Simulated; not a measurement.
# CaB2O6: from a guess to a relaxed structure

Aim: relax a trial structure of CaB2O6 and see where it ends.

Method: DFT PBE, scalar-relativistic, plane waves, PAW.

## 1. The structure to begin with

It takes space group Fm-3m (No. 225, cubic). Conventional cell: a = 6.751 Å, b = 6.751 Å, c = 6.751 Å, α = 90.00°, β = 90.00°, γ = 90.00°. Ca (site symmetry m-3m) has 12 O at 2.39 Å as nearest neighbours. B (site symmetry -43m) has 6 O at 1.69 Å as nearest neighbours. Around O (site symmetry mmm) lie 2 B at 1.69 Å and 2 Ca at 2.39 Å and 8 O at 2.39 Å.

Structure file:

```cif
data_structure
_symmetry_space_group_name_H-M 'P 1'
_symmetry_Int_Tables_number 1
_cell_length_a 4.7734
_cell_length_b 4.7734
_cell_length_c 4.7734
_cell_angle_alpha 60.000
_cell_angle_beta 60.000
_cell_angle_gamma 60.000
_cell_volume 76.91
loop_
_atom_site_label
_atom_site_type_symbol
_atom_site_fract_x
_atom_site_fract_y
_atom_site_fract_z
_atom_site_occupancy
Ca1 Ca 0.00000 0.00000 0.00000 1
B1 B 0.75000 0.75000 0.75000 1
B2 B 0.25000 0.25000 0.25000 1
O1 O 0.50000 0.00000 0.00000 1
O2 O 0.00000 0.50000 0.50000 1
O3 O 0.00000 0.50000 0.00000 1
O4 O 0.50000 0.00000 0.50000 1
O5 O 0.00000 0.00000 0.50000 1
O6 O 0.50000 0.50000 0.00000 1
```

A structure generator made this guess: ordered vacancies on the A sites of perovskite (Fm-3m, No. 225). Its size is a rough estimate.

## 2. The guess as it stands, on a coarse mesh

input.yaml

```yaml
crystal:
  lattice:
    - [0.0, 3.37531174, 3.37531174]
    - [3.37531174, 0.0, 3.37531174]
    - [3.37531174, 3.37531174, 0.0]
  atoms:
    - { symbol: Ca, position: [0.0, 0.0, 0.0] }
    - { symbol: B, position: [0.75, 0.75, 0.75] }
    - { symbol: B, position: [0.25, 0.25, 0.25] }
    - { symbol: O, position: [0.5, 0.0, 0.0] }
    - { symbol: O, position: [0.0, 0.5, 0.5] }
    - { symbol: O, position: [0.0, 0.5, 0.0] }
    - { symbol: O, position: [0.5, 0.0, 0.5] }
    - { symbol: O, position: [0.0, 0.0, 0.5] }
    - { symbol: O, position: [0.5, 0.5, 0.0] }
basis:
  ecutwfc: 420
kpoints:
  mp_grid: { grid: [4, 4, 4] }
hamiltonian:
  xc: pbe
scf:
  occupations: { method: gaussian, width: 0.1 }
  lower_state_search: "off"
output:
  forces: true
  stress: true
  eigenvalues: true
```

The run is started by

```
> dft run input.yaml --threads 1 --pin off --max-ram 2048MiB --backend cpu --events-out ev --progress --plain --runs-dir out
```

What it wrote, shortened:

```text
[...]
SCF converged after 6 iterations
Free energy (F): -5526.126079 eV
[...]
E sigma→0 (E₀):  -5526.112657 eV
Entropy (-TS):   -0.026846 eV (-2.983 meV/atom)
Fermi energy:    6.927457 eV
[...]
--- Forces (eV/Å), atoms counted from 1 ---
  atom   1  Ca    -0.00000000     0.00000000    -0.00000000
  atom   2  B     -0.00000000    -0.00000000    -0.00000000
  atom   3  B     -0.00000000    -0.00000000    -0.00000000
  atom   4  O      0.00000000    -0.00000000    -0.00000000
  atom   5  O      0.00000000    -0.00000000    -0.00000000
  atom   6  O      0.00000000    -0.00000000    -0.00000000
  atom   7  O      0.00000000    -0.00000000    -0.00000000
  atom   8  O      0.00000000    -0.00000000     0.00000000
[...]
--- Stress (GPa, compression-positive) ---
       -0.379268      -0.000000      -0.000000
       -0.000000      -0.379268       0.000000
       -0.000000      -0.000000      -0.379268
  P = ⅓ Tr σ = -0.3793 GPa (-3.793 kbar)
--- Band table (eV; the first three rows and the last of 8) ---
[...]
```

Run time: 1.5 s. Hardware: 1 thread of AMD EPYC 7R13 (Zen 3), shared host; peak memory 0.38 GiB.

From the probe: pressure -0.4 GPa, largest force 0.00 eV/Å, gap on this mesh none (metal). The relaxation goes to the converged mesh at once.

## 3. Spin check on a coarse mesh

input.yaml

```yaml
crystal:
  lattice:
    - [0.0, 3.37531174, 3.37531174]
    - [3.37531174, 0.0, 3.37531174]
    - [3.37531174, 3.37531174, 0.0]
  atoms:
    - { symbol: Ca, position: [0.0, 0.0, 0.0] }
    - { symbol: B, position: [0.75, 0.75, 0.75] }
    - { symbol: B, position: [0.25, 0.25, 0.25] }
    - { symbol: O, position: [0.5, 0.0, 0.0], spin: 1.0 }
    - { symbol: O, position: [0.0, 0.5, 0.5], spin: 1.0 }
    - { symbol: O, position: [0.0, 0.5, 0.0], spin: 1.0 }
    - { symbol: O, position: [0.5, 0.0, 0.5], spin: 1.0 }
    - { symbol: O, position: [0.0, 0.0, 0.5], spin: 1.0 }
    - { symbol: O, position: [0.5, 0.5, 0.0], spin: 1.0 }
basis:
  ecutwfc: 420
kpoints:
  mp_grid: { grid: [4, 4, 4] }
hamiltonian:
  xc: pbe
scf:
  occupations: { method: gaussian, width: 0.1 }
  lower_state_search: "off"
output:
  forces: true
  stress: true
  eigenvalues: true
  populations: true
magnetization:
  spin_polarized: true
```

The run is started by

```
> dft run input.yaml --threads 1 --pin off --max-ram 2048MiB --backend cpu --events-out ev --progress --plain --runs-dir out
```

What it wrote, shortened:

```text
[...]
SCF converged after 14 iterations
an eigenvalue changed by more than its tolerance at an iteration that met the thresholds in force, so the SCF went on 1 time: the last check found none over its tolerance
Magnetization: 3.5906 μB (27.7953 up, 24.2047 down)
Absolute magnetization: 3.7662 μB (∫|ρ↑−ρ↓|, with the PAW one-centre terms)
Spin contamination: 0.0194 ħ² per cell (⟨S²⟩ above its minimum at these occupations)
[...]
Free energy (F): -5526.149904 eV
[...]
E sigma→0 (E₀):  -5526.135925 eV
Entropy (-TS):   -0.027959 eV (-3.107 meV/atom)
Fermi energy:    7.141000 eV
[...]
--- Forces (eV/Å), atoms counted from 1 ---
  atom   1  Ca    -0.00000000     0.00000000    -0.00000000
  atom   2  B      0.00000000    -0.00000000     0.00000000
  atom   3  B     -0.00000000     0.00000000     0.00000000
  atom   4  O      0.00000000     0.00000000     0.00000000
  atom   5  O      0.00000000    -0.00000000    -0.00000000
  atom   6  O      0.00000000    -0.00000000     0.00000000
  atom   7  O      0.00000000    -0.00000000     0.00000000
  atom   8  O      0.00000000    -0.00000000     0.00000000
[...]
--- Stress (GPa, compression-positive) ---
        2.603478       0.000000       0.000000
        0.000000       2.603478      -0.000000
        0.000000      -0.000000       2.603478
  P = ⅓ Tr σ = 2.6035 GPa (26.035 kbar)
--- Band table (eV; the first three rows and the last of 16) ---
[...]
--- Löwdin populations: 9 sites ---
  site symbol       q [e]    m [muB]
     0     Ca      8.1788    -0.0022
     1      B      2.4910    -0.0686
     2      B      2.4910    -0.0686
     3      O      6.4022     0.6274
     4      O      6.4022     0.6274
     5      O      6.4022     0.6274
     6      O      6.4022     0.6274
     7      O      6.4022     0.6274
     8      O      6.4022     0.6274
  spilling = 0.008194 (of n_electrons = 52.000000)
```

Run time: 5.2 s. Hardware: 1 thread of AMD EPYC 7R13 (Zen 3), shared host; peak memory 0.4 GiB.

Per atom:

| atom | moment in the atom's sphere (μB) | Löwdin electrons |
| --- | --- | --- |
| Ca1 | -0.01 | 8.18 |
| B2 | -0.02 | 2.49 |
| B3 | -0.02 | 2.49 |
| O4 | 0.50 | 6.40 |
| O5 | 0.50 | 6.40 |
| O6 | 0.50 | 6.40 |
| O7 | 0.50 | 6.40 |
| O8 | 0.50 | 6.40 |
| O9 | 0.50 | 6.40 |

The Löwdin counts miss 0.43 of the 52 electrons, which the atomic orbitals do not span, so they are no charges.

The same cell is solved with trial moments on O. The largest site moment that stays is 0.50 μB and the cell's total 3.59 μB. The workflow keeps spin only above 0.25 μB on a site, so spin is kept from here on.

[end of part 1 of 2]
